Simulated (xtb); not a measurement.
# CH7BPS− (SMILES CS[BH2-]P): GFN1-xTB

Aim: the energy change on altering one bond length of CH7BPS− at GFN1-xTB, from 2 runs. 

Program for the calculation: xtb 6.7.1.

2 further runs of the same task are left out: 2 set aside as unsound or not needed.

## (1) The structure to begin with

CH7BPS−: 11 atoms, total charge -1, spin state singlet. As SMILES, `CS[BH2-]P`. Geometry: relaxed at GFN2-xTB. This is one conformer, not always the lowest.

Bond lengths: C1–S2 1.819 Å, S2–B3 1.929 Å, B3–P4 1.993 Å, C1–H5 1.090 Å, C1–H6 1.089 Å, C1–H7 1.087 Å, B3–H8 1.198 Å, B3–H9 1.202 Å, P4–H10 1.384 Å, P4–H11 1.383 Å. Some angles: C1–S2–B3 99.2°, S2–B3–P4 110.5°, S2–C1–H5 109.1°, S2–C1–H6 109.3°, S2–C1–H7 108.5°, S2–B3–H8 106.9°, S2–B3–H9 108.3°, P4–B3–H8 107.4°, P4–B3–H9 109.8°, B3–P4–H10 99.4°.

## (2) Energy and gradient at GFN1-xTB

File start.xyz:

```xyz
11

C      0.14727     1.77095    -0.21799
S      0.46964     0.91313     1.35303
B     -0.24992    -0.82145     0.91196
P      0.77401    -1.63931    -0.59018
H      0.72309     1.29255    -1.01033
H     -0.91518     1.71003    -0.44938
H      0.44927     2.80992    -0.11137
H     -0.09356    -1.51899     1.87316
H     -1.40043    -0.68350     0.59327
H      0.10970    -1.06158    -1.65858
H     -0.01390    -2.77174    -0.69360
```

Run with:

```sh
$ xtb -c -1 --gfn 1 --grad --json -- start.xyz > run.log 2> xtb.err
```

The program printed:

```text
* xtb version 6.7.1
   ID    Z sym.   atoms
    1    6 C      1
    2   16 S      2
    3    5 B      3
    4   15 P      4
    5    1 H      5-11

           -------------------------------------------------
          |                Calculation Setup                |
           -------------------------------------------------

          program call               : xtb -c -1 --gfn 1 --grad --json -- start.xyz
          coordinate file            : start.xyz
          omp threads                :                     1

           -------------------------------------------------
          |                 G F N 1 - x T B                 |
           -------------------------------------------------

      * Hamiltonian:
        H0-scaling (s, p, d)           1.850000    2.250000    2.000000
        zeta-weighting                 0.000000
      * Dispersion:
        s8                             2.400000
        a1                             0.630000
        a2                             5.000000
        s9                             0.000000
      * Repulsion:
        kExp                           1.500000
        rExp                           1.000000
      * Coulomb:
        alpha                          2.000000
        third order                    atomic
        anisotropic                    false
      * Halogen bond correction:
        rad-scale                      1.300000
        damping                        0.440000

          ...................................................
          :                      SETUP                      :
          :.................................................:
          :  # basis functions                  42          :
          :  # atomic orbitals                  40          :
          :  # shells                           24          :
          :  # electrons                        26          :
          :  # halogen bonds                     0          :
          :  max. iterations                   250          :
          :  Hamiltonian                  GFN1-xTB          :
          :  restarted?                      false          :
          :  GBSA solvation                  false          :
          :  PC potential                    false          :
          :  electronic temp.          300.0000000     K    :
          :  accuracy                    1.0000000          :
          :  -> integral cutoff          0.2500000E+02      :
          :  -> integral neglect         0.1000000E-07      :
          :  -> SCF convergence          0.1000000E-05 Eh   :
          :  -> wf. convergence          0.2000000E-04 e    :
          :  Broyden damping             0.4000000          :
          :  net charge                         -1          :
          :  unpaired electrons                  0          :
          ...................................................

 iter      E             dE          RMSdq      gap      omega  full diag
   1    -13.8809340 -0.138809E+02  0.695E+00    4.69       0.0  T
   2    -13.9199460 -0.390119E-01  0.413E+00    4.77       1.0  T
   3    -13.9115399  0.840608E-02  0.146E+00    3.95       1.0  T
   4    -13.9270086 -0.154687E-01  0.257E-01    4.43       1.0  T
   5    -13.9272653 -0.256689E-03  0.396E-02    4.50       1.0  T
   6    -13.9272703 -0.497764E-05  0.137E-02    4.49       2.2  T
   7    -13.9272706 -0.364809E-06  0.203E-03    4.50      14.8  T
   8    -13.9272707 -0.237524E-07  0.931E-04    4.50      32.4  T
   9    -13.9272707 -0.275271E-08  0.482E-04    4.50      62.5  T
  10    -13.9272707 -0.139541E-08  0.412E-05    4.50     731.0  T
  11    -13.9272707 -0.620304E-11  0.204E-05    4.50    1478.8  T

   *** convergence criteria satisfied after 11 iterations ***

         #    Occupation            Energy/Eh            Energy/eV
      -------------------------------------------------------------
         1        2.0000           -0.6142165             -16.7137
       ...           ...                  ...                  ...
         7        2.0000           -0.2813958              -7.6572
         8        2.0000           -0.2751118              -7.4862
         9        2.0000           -0.2450861              -6.6691
        10        2.0000           -0.2118202              -5.7639
        11        2.0000           -0.1993218              -5.4238
        12        2.0000           -0.1769109              -4.8140
        13        2.0000           -0.1400954              -3.8122 (HOMO)
        14                          0.0251633               0.6847 (LUMO)
        15                          0.0624919               1.7005
        16                          0.0669798               1.8226
        17                          0.0924348               2.5153
        18                          0.1079617               2.9378
       ...                                ...                  ...
        40                          1.4508950              39.4809
      -------------------------------------------------------------
                  HL-Gap            0.1652587 Eh            4.4969 eV
             Fermi-level           -0.0574660 Eh           -1.5637 eV

 SCC (total)                   0 d,  0 h,  0 min,  0.011 sec
 SCC setup                      ...        0 min,  0.000 sec (  0.888%)
 Dispersion                     ...        0 min,  0.000 sec (  0.375%)
 classical contributions        ...        0 min,  0.000 sec (  0.167%)
 integral evaluation            ...        0 min,  0.002 sec ( 23.272%)
 iterations                     ...        0 min,  0.003 sec ( 28.642%)
 molecular gradient             ...        0 min,  0.005 sec ( 44.737%)
 printout                       ...        0 min,  0.000 sec (  1.822%)

         :::::::::::::::::::::::::::::::::::::::::::::::::::::
         ::                     SUMMARY                     ::
         :::::::::::::::::::::::::::::::::::::::::::::::::::::
         :: total energy             -13.819676331456 Eh    ::
         :: gradient norm              0.035329131422 Eh/a0 ::
         :: HOMO-LUMO gap              4.496919076004 eV    ::
         ::.................................................::
         :: SCC energy               -13.927270656413 Eh    ::
         :: -> electrostatic           0.116670731968 Eh    ::
         :: repulsion energy           0.111857980723 Eh    ::
         :: dispersion energy         -0.004263655766 Eh    ::
         :: halogen bond corr.         0.000000000000 Eh    ::
         :: add. restraining           0.000000000000 Eh    ::
         :: total charge              -1.000000000000 e     ::
         :::::::::::::::::::::::::::::::::::::::::::::::::::::

           -------------------------------------------------
          |                Property Printout                |
           -------------------------------------------------

    * Orbital Energies and Occupations

         #    Occupation            Energy/Eh            Energy/eV
      -------------------------------------------------------------
         1        2.0000           -0.6142165             -16.7137
         2        2.0000           -0.4926440             -13.4055
         3        2.0000           -0.4430625             -12.0563
         4        2.0000           -0.3499684              -9.5231
         5        2.0000           -0.3420030              -9.3064
         6        2.0000           -0.3202872              -8.7155
         7        2.0000           -0.2813958              -7.6572
         8        2.0000           -0.2751118              -7.4862
         9        2.0000           -0.2450861              -6.6691
        10        2.0000           -0.2118202              -5.7639
        11        2.0000           -0.1993218              -5.4238
        12        2.0000           -0.1769109              -4.8140
        13        2.0000           -0.1400954              -3.8122 (HOMO)
        14                          0.0251633               0.6847 (LUMO)
        15                          0.0624919               1.7005
        16                          0.0669798               1.8226
        17                          0.0924348               2.5153
        18                          0.1079617               2.9378
        19                          0.1126396               3.0651
        20                          0.1245142               3.3882
        21                          0.1350386               3.6746
        22                          0.1513669               4.1189
        23                          0.1741310               4.7383
        24                          0.1854324               5.0459
       ...                                ...                  ...
        40                          1.4508950              39.4809
      -------------------------------------------------------------
                  HL-Gap            0.1652587 Eh            4.4969 eV
             Fermi-level           -0.0574660 Eh           -1.5637 eV

  Mulliken/CM5 charges         n(s)   n(p)   n(d)
     1C    -0.03109 -0.16143   1.000  3.031  0.000
     2S    -0.30149 -0.29081   1.928  4.383 -0.009
     3B    -0.01738 -0.29053   0.913  2.105  0.000
     4P    -0.14151 -0.30302   1.753  3.322  0.067
     5H    -0.00423  0.05104   1.004  0.000  0.000
     6H    -0.00649  0.04758   1.006  0.000  0.000
     7H    -0.03220  0.02087   1.032  0.000  0.000
     8H    -0.16171 -0.05539   1.162  0.000  0.000
     9H    -0.16337 -0.05820   1.163  0.000  0.000
    10H    -0.06752  0.02253   1.068  0.000  0.000
    11H    -0.07300  0.01737   1.073  0.000  0.000

Wiberg/Mayer (AO) data.
largest (>0.10) Wiberg bond orders for each atom

 ---------------------------------------------------------------------------
     #   Z sym  total        # sym  WBO       # sym  WBO       # sym  WBO
 ---------------------------------------------------------------------------
     1   6 C    3.997 --     7 H    0.996     6 H    0.995     5 H    0.992
                             2 S    0.989
     2  16 S    1.940 --     1 C    0.989     3 B    0.848
     3   5 B    3.697 --     4 P    0.939     9 H    0.938     8 H    0.938
                             2 S    0.848
     4  15 P    3.013 --    11 H    0.993    10 H    0.992     3 B    0.939
     5   1 H    1.027 --     1 C    0.992
     6   1 H    1.022 --     1 C    0.995
     7   1 H    1.026 --     1 C    0.996
     8   1 H    0.985 --     3 B    0.938
     9   1 H    0.984 --     3 B    0.938
    10   1 H    1.015 --     4 P    0.992
    11   1 H    1.015 --     4 P    0.993
 ---------------------------------------------------------------------------

Topologies differ in total number of bonds
Writing topology from bond orders to xtbtopo.mol

 dipole moment from electron density (au)
     X       Y       Z
  -0.5673   0.9746  -1.3648  total (Debye):    4.500

           -------------------------------------------------
          | TOTAL ENERGY              -13.819676331456 Eh   |
          | GRADIENT NORM               0.035329131422 Eh/α |
          | HOMO-LUMO GAP               4.496919076004 eV   |
           -------------------------------------------------

------------------------------------------------------------------------
------------------------------------------------------------------------
 total:
 * wall-time:     0 d,  0 h,  0 min,  0.018 sec
 *  cpu-time:     0 d,  0 h,  0 min,  0.018 sec
 * ratio c/w:     1.000 speedup
 SCF:
 * wall-time:     0 d,  0 h,  0 min,  0.011 sec
 *  cpu-time:     0 d,  0 h,  0 min,  0.011 sec
 * ratio c/w:     1.000 speedup
```

Standard error:

```text
normal termination of xtb
```

Run time: 0.048 s. Hardware: 1 thread of Intel Xeon Platinum 8488C (Sapphire Rapids), shared host.

(Continued in part 2 of 2.)
